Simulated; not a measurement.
# CoW3: a scan of the volume, part 3 of 4

The task, for CoW3: follow energy and moments against volume.

DFT PBE, scalar-relativistic, plane waves, PAW.

**7. V/V0 = 1.04, start: ferromagnetic**

input.yaml reads:

```yaml
crystal:
  lattice:
    - [0.0, 3.1472712889, 3.1472712889]
    - [3.1472712889, 0.0, 3.1472712889]
    - [3.1472712889, 3.1472712889, 0.0]
  atoms:
    - { symbol: W, position: [0.25, 0.25, 0.25] }
    - { symbol: W, position: [0.75, 0.75, 0.75] }
    - { symbol: W, position: [0.5, 0.5, 0.5] }
    - { symbol: Co, position: [0.0, 0.0, 0.0], spin: 2.0 }
basis:
  ecutwfc: 420
kpoints:
  mp_grid: { grid: [12, 12, 12] }
hamiltonian:
  xc: pbe
scf:
  occupations: { method: gaussian, width: 0.1 }
  lower_state_search: "off"
output:
  forces: true
  stress: true
  eigenvalues: true
  populations: true
magnetization:
  spin_polarized: true
```

Command:

```
> dft run input.yaml --threads 1 --pin off --max-ram 2560MiB --backend cpu --events-out ev --progress --plain --runs-dir out
```

Log:

```text
Warning: RAYON_NUM_THREADS=1 ignored (pool sized by the plan → 1); use --threads N
Engine: dft, x86_64-unknown-linux-gnu
Pseudopotentials: kind: paw
Pseudopotential: W, paw, valence charge 14, recommended cutoff 420 eV (normal), W.paw
Pseudopotential: Co, paw, valence charge 17, recommended cutoff 420 eV (normal), Co.paw
Functional definition: PBE
  parameter kappa = 0.804
  parameter beta = 0.06672455060314922
  exchange = pbe_x(kappa = kappa, mu = beta*pi^2/3)
  correlation = pbe_c(beta = beta)
Crystal: 4 atoms, lattice volume = 62.349 Å³
Basis set: ecut = 420 eV, 1243 PW (Γ), exchange–correlation on 60×60×60 points (8 copies of the dense FFT grid, shifted against one another)
Bands: 37, of which v1, the nominal top of the filled ones, is band 30 counted from 1 (29 counted from 0)
Symmetry: 48 space group operations
Space group: Fm-3m (ITA 225), of the structure as read, at distance tolerance 4.0e-5 Å
Magnetic group: BNS 225.116 (UNI 1618), of the structure as read, at distance tolerance 4.0e-5 Å
k-points: 72 of 1728
Non-local potential: W, projectors of the file, l = 0: 3, l = 1: 2, l = 2: 2, l = 3: 1
Non-local potential: Co, projectors of the file, l = 0: 3, l = 1: 2, l = 2: 3, l = 3: 1
PAW form: soft (Blöchl's): semilocal exchange-correlation on the pseudo side does not see the compensation charge
PAW one-centre angular grid: W, 590 points (default); XC on 64 Gauss nodes
PAW one-centre angular grid: Co, 590 points (default); XC on 64 Gauss nodes
Initial density: superposition of atomic densities (chi_scale 0.1, normalization cell)
Starting moments: Σ|m| = 2 μB on 1 of 4 sites
Initial wavefunctions: pseudopotential atomic-orbital guess
Functional: x = pbe(κ = 0.804, μ = 0.2195149727645171), c = pbe(β = 0.06672455060314922)
SCF iter   1: F=—  HF=-36280.730241 eV  |F-HF|=—  |Δ(HF+E_count)|=         —  Δρ=1.19e-1 (↑3.55e-2 ↓1.19e-1)  dr2=1.31e1  dr2_m=1.92e0  M=0.847 μB ∫|m|=1.006 μB  β_m=0.30  ethr=3.10e-3  ⟨swp⟩=5.4  Hψ=16958  notcnv=0
preconditioner: auto → Kerker (q_TF=auto, 2.703 Å⁻¹)  [metal: Δε(μ)=0.007 eV  Ē_g=5.306 eV  σ=0.100 eV  W_gap=0.04  n_scr=14 (ndim 8)  ℏωp=24.4 eV  f_vac=0.000  D(μ)=3.65/eV (n_scr^D=26)]
spin=Collinear: Kerker preconditioning applied to the charge; magnetization (m = ρ↑ − ρ↓) channel mixes plain (no charge-response kernel on spin).
SCF iter   2: F=—  HF=-36280.756051 eV  |F-HF|=—  |Δ(HF+E_count)|=   2.58e-2  Δρ=1.28e-1 (↑7.90e-2 ↓1.28e-1)  dr2=1.87e1  dr2_m=4.33e-1  M=2.156 μB ∫|m|=2.227 μB  β_m=1.00  ethr=3.10e-3  ⟨swp⟩=2.8  Hψ=11851  notcnv=0  defer=264
SCF iter   3: F=—  HF=-36279.712291 eV  |F-HF|=—  |Δ(HF+E_count)|=    1.04e0  Δρ=4.75e-2 (↑3.30e-2 ↓4.75e-2)  dr2=1.56e0  dr2_m=6.77e-1  M=1.445 μB ∫|m|=1.633 μB  β_m=0.30  ethr=3.10e-3  ⟨swp⟩=2.1  Hψ=10887  notcnv=0  defer=243
SCF iter   4: F=—  HF=-36279.518201 eV  |F-HF|=—  |Δ(HF+E_count)|=   1.94e-1  Δρ=1.34e-2 (↑1.34e-2 ↓9.55e-3)  dr2=1.11e-1  dr2_m=5.90e-2  M=1.782 μB ∫|m|=1.922 μB  β_m=1.00  ethr=2.64e-3  ⟨swp⟩=2.2  Hψ=8500  notcnv=0  defer=216
SCF iter   5: F=—  HF=-36279.572624 eV  |F-HF|=—  |Δ(HF+E_count)|=   5.44e-2  Δρ=7.11e-3 (↑7.11e-3 ↓3.88e-3)  dr2=4.54e-2  dr2_m=4.21e-3  M=1.759 μB ∫|m|=1.911 μB  β_m=0.30  ethr=1.89e-4  ⟨swp⟩=2.0  Hψ=9938  notcnv=0  defer=218
SCF iter   6: F=—  HF=-36279.578562 eV  |F-HF|=—  |Δ(HF+E_count)|=   5.94e-3  Δρ=3.35e-3 (↑3.35e-3 ↓2.45e-3)  dr2=5.86e-3  dr2_m=3.48e-3  M=1.767 μB ∫|m|=1.915 μB  β_m=0.30  ethr=7.70e-5  ⟨swp⟩=2.0  Hψ=7152  notcnv=0  defer=217
Mixer restart at iter 6: flushing history
spin-set hold released at iteration 6 (site moments contracting): the magnetisation degrees of freedom join the quasi-Newton model from the next iteration; the mixer history was flushed
SCF iter   7: F=—  HF=-36279.583805 eV  |F-HF|=—  |Δ(HF+E_count)|=   5.24e-3  Δρ=5.14e-3 (↑1.87e-3 ↓5.14e-3)  dr2=4.51e-3  dr2_m=6.18e-3  M=1.747 μB ∫|m|=1.895 μB  β_m=0.65  ethr=9.93e-6  ⟨swp⟩=1.7  Hψ=6992  notcnv=0  defer=214
SCF iter   8: F=—  HF=-36279.592300 eV  |F-HF|=—  |Δ(HF+E_count)|=   8.50e-3  Δρ=6.62e-3 (↑4.42e-3 ↓6.62e-3)  dr2=6.40e-2  dr2_m=1.47e-3  M=1.825 μB ∫|m|=1.962 μB  β_m=0.22  ethr=7.64e-6  ⟨swp⟩=2.0  Hψ=9585  notcnv=0  defer=214  recentre
SCF iter   9: F=—  HF=-36279.588836 eV  |F-HF|=—  |Δ(HF+E_count)|=   3.46e-3  Δρ=3.19e-3 (↑1.32e-3 ↓3.19e-3)  dr2=1.47e-3  dr2_m=2.64e-3  M=1.763 μB ∫|m|=1.905 μB  β_m=0.49  ethr=7.64e-6  ⟨swp⟩=2.0  Hψ=9444  notcnv=0  defer=213
SCF iter  10: F=—  HF=-36279.592041 eV  |F-HF|=—  |Δ(HF+E_count)|=   3.20e-3  Δρ=6.25e-4 (↑3.64e-4 ↓6.25e-4)  dr2=3.77e-4  dr2_m=4.14e-5  M=1.798 μB ∫|m|=1.929 μB  β_m=0.74  ethr=2.49e-6  ⟨swp⟩=2.0  Hψ=8405  notcnv=0  defer=213
SCF iter  11: F=—  HF=-36279.592096 eV  |F-HF|=—  |Δ(HF+E_count)|=   5.52e-5  Δρ=8.42e-4 (↑3.36e-4 ↓8.42e-4)  dr2=6.70e-4  dr2_m=5.59e-5  M=1.804 μB ∫|m|=1.934 μB  β_m=0.87  ethr=6.38e-7  ⟨swp⟩=1.0  Hψ=5439  notcnv=0  defer=212
SCF iter  12: F=—  HF=-36279.592077 eV  |F-HF|=—  |Δ(HF+E_count)|=   1.87e-5  Δρ=3.80e-5 (↑2.02e-5 ↓3.80e-5)  dr2=5.65e-7  dr2_m=4.48e-7  M=1.803 μB ∫|m|=1.933 μB  β_m=0.91  ethr=6.38e-7  ⟨swp⟩=1.5  Hψ=5281  notcnv=0  defer=212
SCF iter  13: F=—  HF=-36279.592085 eV  |F-HF|=—  |Δ(HF+E_count)|=   8.21e-6  Δρ=1.18e-4 (↑4.94e-5 ↓1.18e-4)  dr2=1.42e-5  dr2_m=7.97e-7  M=1.802 μB ∫|m|=1.933 μB  β_m=0.91  ethr=9.57e-10  ⟨swp⟩=2.7  Hψ=9642  notcnv=0  defer=212
SCF iter  14: F=—  HF=-36279.592085 eV  |F-HF|=—  |Δ(HF+E_count)|=   4.72e-7  Δρ=1.36e-5 (↑8.59e-6 ↓1.36e-5)  dr2=3.16e-7  dr2_m=1.45e-8  M=1.803 μB ∫|m|=1.934 μB  β_m=0.83  ethr=9.57e-10  ⟨swp⟩=2.0  Hψ=9391  notcnv=0  defer=212
SCF iter  15: F=—  HF=-36279.592085 eV  |F-HF|=—  |Δ(HF+E_count)|=   3.66e-8  Δρ=2.78e-5 (↑5.08e-6 ↓2.78e-5)  dr2=5.33e-7  dr2_m=8.61e-8  M=1.804 μB ∫|m|=1.935 μB  β_m=0.91  ethr=1.69e-10  ⟨swp⟩=9.6  Hψ=18741  notcnv=0
SCF iter  16: F=—  HF=-36279.592085 eV  |F-HF|=—  |Δ(HF+E_count)|=   3.29e-9  Δρ=1.91e-5 (↑3.17e-6 ↓1.91e-5)  dr2=2.63e-7  dr2_m=4.14e-8  M=1.804 μB ∫|m|=1.935 μB  β_m=0.96  ethr=5.35e-10  ⟨swp⟩=1.0  Hψ=5108  notcnv=0
SCF iter  17: F=-36279.592085 eV  HF=-36279.592085 eV  |F-HF|=1.68e-8  |Δ(HF+E_count)|=   8.16e-9  Δρ=4.31e-6 (↑1.50e-6 ↓4.31e-6)  dr2=1.86e-8  dr2_m=1.26e-9  M=1.804 μB ∫|m|=1.935 μB  ethr=1.69e-10  ⟨swp⟩=2.3  Hψ=15265  notcnv=0
SCF 1 converged in 17 iterations: F = -36279.592085 eV  dr2 = 1.86e-8
SCF converged after 17 iterations
Magnetization: 1.8041 μB (30.4021 up, 28.5979 down)
Absolute magnetization: 1.9359 μB (∫|ρ↑−ρ↓|, with the PAW one-centre terms)
Spin contamination: 0.0896 ħ² per cell (⟨S²⟩ above its minimum at these occupations)
Per-site moments (μB) at R_I (Å): [(0.16482330272599868, 1.124316966625377), (0.1648233027259988, 1.124316966625377), (0.017273545568982453, 1.124316966625377), (1.4066846467873748, 1.124316966625377)]
Free energy (F): -36279.592085 eV
Harris-Foulkes:  -36279.592085 eV  (|F-HF|=1.68e-8)
Internal energy: -36279.566827 eV  (E = F + TS)
E sigma→0 (E₀):  -36279.579456 eV
Entropy (-TS):   -0.025258 eV (-6.314 meV/atom)
Fermi energy:    20.318038 eV
--- Per-component energies (eV) ---
  E_band       = -556.830886
  E_kinetic    = 1793.912184
  E_local      = -5167.487427  (includes V_loc(G=0)·N_el)
  E_nonlocal   = 455.466318
  E_hartree    = 2069.428697
  E_xc         = -956.371645
  E_vxc        = -916.982988  (∫ρ·V_xc dr)
  E_paw        = -27200.995291  (= ΣΔE_a)
  E_vpaw       = -860.605303  (= ΣTr[D̂ρ^β])
  E_aug_tail   = -0.000098  (compensation charges beyond the density's cutoff)
  E_ewald      = -7273.519566
  E_smearing   = -0.025258  (= −TS)
  E_closure    = 0.000000  (closes the sum)
  Σ components = -36279.592085   (vs F -36279.592085, Δ=0.00e0)
--- Forces (eV/Å), atoms counted from 1 ---
  atom   1  W     -0.00000000    -0.00000000     0.00000000
  atom   2  W     -0.00000000     0.00000000    -0.00000000
  atom   3  W      0.00000000     0.00000000     0.00000000
  atom   4  Co    -0.00000000     0.00000000    -0.00000000
  max |Σ_I F_I| component: 2.31e-17 eV/Å
--- Stress (GPa, compression-positive) ---
       -9.458859       0.000000      -0.000000
       -0.000000      -9.458859       0.000000
       -0.000000      -0.000000      -9.458859
  P = ⅓ Tr σ = -9.4589 GPa (-94.589 kbar)
--- Band table (eV; the first three rows and the last of 144) ---
  k-point 0 ↑: bands = ["-75.8921", "-53.8864", "-53.8425", "-53.3737", "-39.1456", "-39.1456", "-39.1456", "-18.2090", "-18.2090", "-18.2090", "-18.1944", "-18.1944", "-18.1944", "-17.4699", "-17.4699", "-17.4699", "11.1373", "15.0809", "15.0809", "17.1161", "17.1161", "17.1161", "17.3418", "17.3418", "17.3418", "18.6664", "18.6664", "18.6664", "18.8291", "18.8291", "23.2276", "23.2276", "23.3464", "23.3464", "23.3464", "23.6390", "23.6390"]
  k-point 1 ↑: bands = ["-75.8921", "-53.8851", "-53.8430", "-53.3745", "-39.1457", "-39.1457", "-39.1456", "-18.2594", "-18.2360", "-18.2360", "-18.1699", "-18.1699", "-18.1366", "-17.4781", "-17.4673", "-17.4673", "11.2529", "15.1452", "15.1452", "16.8580", "17.0534", "17.0534", "17.4024", "17.4024", "17.4386", "18.6242", "18.6242", "18.7405", "18.8692", "18.8692", "22.8597", "23.0250", "23.0250", "23.1960", "23.1960", "23.7847", "23.7847"]
  k-point 2 ↑: bands = ["-75.8921", "-53.8817", "-53.8444", "-53.3766", "-39.1457", "-39.1457", "-39.1456", "-18.2981", "-18.2686", "-18.2686", "-18.1442", "-18.1442", "-18.0807", "-17.4974", "-17.4599", "-17.4599", "11.5909", "15.3330", "15.3330", "16.5092", "16.9714", "16.9714", "17.3592", "17.4746", "17.4746", "18.4711", "18.4711", "18.9022", "19.0183", "19.0183", "21.8377", "22.4866", "22.4866", "23.1121", "23.1121", "23.8396", "23.8396"]
  k-point 71 ↓: bands = ["-74.2187", "-53.7700", "-53.7700", "-53.3854", "-37.5119", "-37.5116", "-37.5116", "-18.4083", "-18.1976", "-18.1976", "-18.1087", "-17.8584", "-17.8556", "-17.4587", "-17.4587", "-17.3663", "15.0977", "15.1927", "15.1927", "15.6200", "18.0023", "18.0698", "18.0698", "18.1810", "18.1919", "18.4479", "18.4479", "18.8431", "20.2459", "20.4702", "20.4702", "21.3530", "22.3077", "22.8060", "22.8726", "23.1862", "23.1862"]
--- Löwdin populations: 4 sites ---
  site symbol       q [e]    m [muB]
     0      W     13.8713     0.2298
     1      W     13.8713     0.2298
     2      W     14.0330     0.0070
     3     Co     16.5440     1.3647
  spilling = 0.011533 (of n_electrons = 59.000000)
```

It took 83 s on 1 thread of Intel Xeon at 2.50GHz (Skylake/Cascade Lake), shared host; peak memory 0.53 GiB.

This run gives -9069.8949 eV/atom at zero smearing, pressure -9.46 GPa and no gap on the mesh. Site moments in spheres: W +0.16 (×2), Co +1.41 μB; cell moment 1.80 μB.

**8. V/V0 = 1.1, start: ferromagnetic**

input.yaml: that of step 7 with these lines changed.

```diff
@@ -2,5 +2,5 @@
   lattice:
-    - [0.0, 3.1472712889, 3.1472712889]
-    - [3.1472712889, 0.0, 3.1472712889]
-    - [3.1472712889, 3.1472712889, 0.0]
+    - [0.0, 3.2066677338, 3.2066677338]
+    - [3.2066677338, 0.0, 3.2066677338]
+    - [3.2066677338, 3.2066677338, 0.0]
   atoms:
```

Command:

```
> dft run input.yaml --threads 1 --pin off --max-ram 2560MiB --backend cpu --events-out ev --progress --plain --runs-dir out
```

Log:

```text
[... 50 lines left out ...]
SCF 1 converged in 19 iterations: F = -36279.250255 eV  dr2 = 6.48e-10
SCF converged after 19 iterations
an eigenvalue changed by more than its tolerance at an iteration that met the thresholds in force, so the SCF went on 1 time: the last check found none over its tolerance
Magnetization: 2.0463 μB (30.5231 up, 28.4769 down)
Absolute magnetization: 2.1883 μB (∫|ρ↑−ρ↓|, with the PAW one-centre terms)
Spin contamination: 0.0938 ħ² per cell (⟨S²⟩ above its minimum at these occupations)
Per-site moments (μB) at R_I (Å): [(0.20576846266723275, 1.145535484073754), (0.20576846266723264, 1.145535484073754), (0.01186066918803556, 1.145535484073754), (1.5573348778067988, 1.145535484073754)]
Free energy (F): -36279.250255 eV
Harris-Foulkes:  -36279.250255 eV  (|F-HF|=5.02e-10)
Internal energy: -36279.225591 eV  (E = F + TS)
E sigma→0 (E₀):  -36279.237923 eV
Entropy (-TS):   -0.024664 eV (-6.166 meV/atom)
Fermi energy:    19.008098 eV
--- Per-component energies (eV) ---
  E_band       = -630.824099
  E_kinetic    = 1785.021977
  E_local      = -5355.778559  (includes V_loc(G=0)·N_el)
  E_nonlocal   = 455.312179
  E_hartree    = 2128.536608
  E_xc         = -953.068457
  E_vxc        = -912.560306  (∫ρ·V_xc dr)
  E_paw        = -27200.455574  (= ΣΔE_a)
  E_vpaw       = -859.894179  (= ΣTr[D̂ρ^β])
  E_aug_tail   = -0.000102  (compensation charges beyond the density's cutoff)
  E_ewald      = -7138.793664
  E_smearing   = -0.024664  (= −TS)
  E_closure    = 0.000000  (closes the sum)
  Σ components = -36279.250255   (vs F -36279.250255, Δ=0.00e0)
--- Forces (eV/Å), atoms counted from 1 ---
  atom   1  W      0.00000000     0.00000000    -0.00000000
  atom   2  W      0.00000000     0.00000000     0.00000000
  atom   3  W      0.00000000    -0.00000000    -0.00000000
  atom   4  Co    -0.00000000     0.00000000     0.00000000
  max |Σ_I F_I| component: 9.25e-18 eV/Å
--- Stress (GPa, compression-positive) ---
      -20.427692      -0.000000      -0.000000
        0.000000     -20.427692       0.000000
       -0.000000      -0.000000     -20.427692
  P = ⅓ Tr σ = -20.4277 GPa (-204.277 kbar)
--- Band table (eV; the first three rows and the last of 144) ---
  k-point 0 ↑: bands = ["-77.2852", "-55.2616", "-55.2307", "-54.7625", "-40.5333", "-40.5333", "-40.5333", "-19.5278", "-19.5278", "-19.5278", "-19.5248", "-19.5248", "-19.5248", "-18.8632", "-18.8632", "-18.8632", "10.1558", "14.1182", "14.1182", "16.0054", "16.0054", "16.0054", "16.0960", "16.0960", "16.0960", "17.4281", "17.4281", "17.4439", "17.4439", "17.4439", "21.7490", "21.7490", "21.7903", "21.7903", "21.7903", "22.0697", "22.0697"]
  k-point 1 ↑: bands = ["-77.2852", "-55.2608", "-55.2310", "-54.7630", "-40.5333", "-40.5333", "-40.5333", "-19.5713", "-19.5516", "-19.5516", "-19.5032", "-19.5032", "-19.4762", "-18.8690", "-18.8609", "-18.8609", "10.2646", "14.1766", "14.1766", "15.7382", "15.9221", "15.9221", "16.1743", "16.1743", "16.2120", "17.3877", "17.3877", "17.4890", "17.4890", "17.5042", "21.3436", "21.5016", "21.5016", "21.7156", "21.7156", "22.2048", "22.2048"]
  k-point 2 ↑: bands = ["-77.2852", "-55.2584", "-55.2321", "-54.7644", "-40.5333", "-40.5333", "-40.5333", "-19.6019", "-19.5767", "-19.5767", "-19.4840", "-19.4840", "-19.4336", "-18.8829", "-18.8548", "-18.8548", "10.5833", "14.3472", "14.3472", "15.4170", "15.8369", "15.8369", "16.1300", "16.2440", "16.2440", "17.2389", "17.2389", "17.6295", "17.6512", "17.6512", "20.4036", "21.0058", "21.0058", "21.6382", "21.6382", "22.2649", "22.2649"]
  k-point 71 ↓: bands = ["-75.4353", "-55.1355", "-55.1355", "-54.7721", "-38.7265", "-38.7263", "-38.7263", "-19.6515", "-19.4780", "-19.4780", "-19.4106", "-19.2087", "-19.2067", "-18.8488", "-18.8488", "-18.7712", "14.0974", "14.1518", "14.1518", "14.5343", "16.8976", "16.9550", "16.9550", "17.0437", "17.0467", "17.2665", "17.2665", "17.6903", "19.0193", "19.1830", "19.1830", "19.9707", "20.8866", "21.3602", "21.4264", "21.7138", "21.7138"]
--- Löwdin populations: 4 sites ---
  site symbol       q [e]    m [muB]
     0      W     13.8664     0.2817
     1      W     13.8664     0.2817
     2      W     14.0108    -0.0058
     3     Co     16.5340     1.5148
  spilling = 0.012243 (of n_electrons = 59.000000)
```

Run time: 97 s. Hardware: 1 thread of Intel Xeon at 2.50GHz (Skylake/Cascade Lake), shared host; peak memory 0.55 GiB.

This run gives -9069.8095 eV/atom at zero smearing, pressure -20.43 GPa and no gap on the mesh. Site moments in spheres: W +0.21 (×2), Co +1.56 μB; cell moment 2.05 μB.

(Part 3 of 4 ends here.)
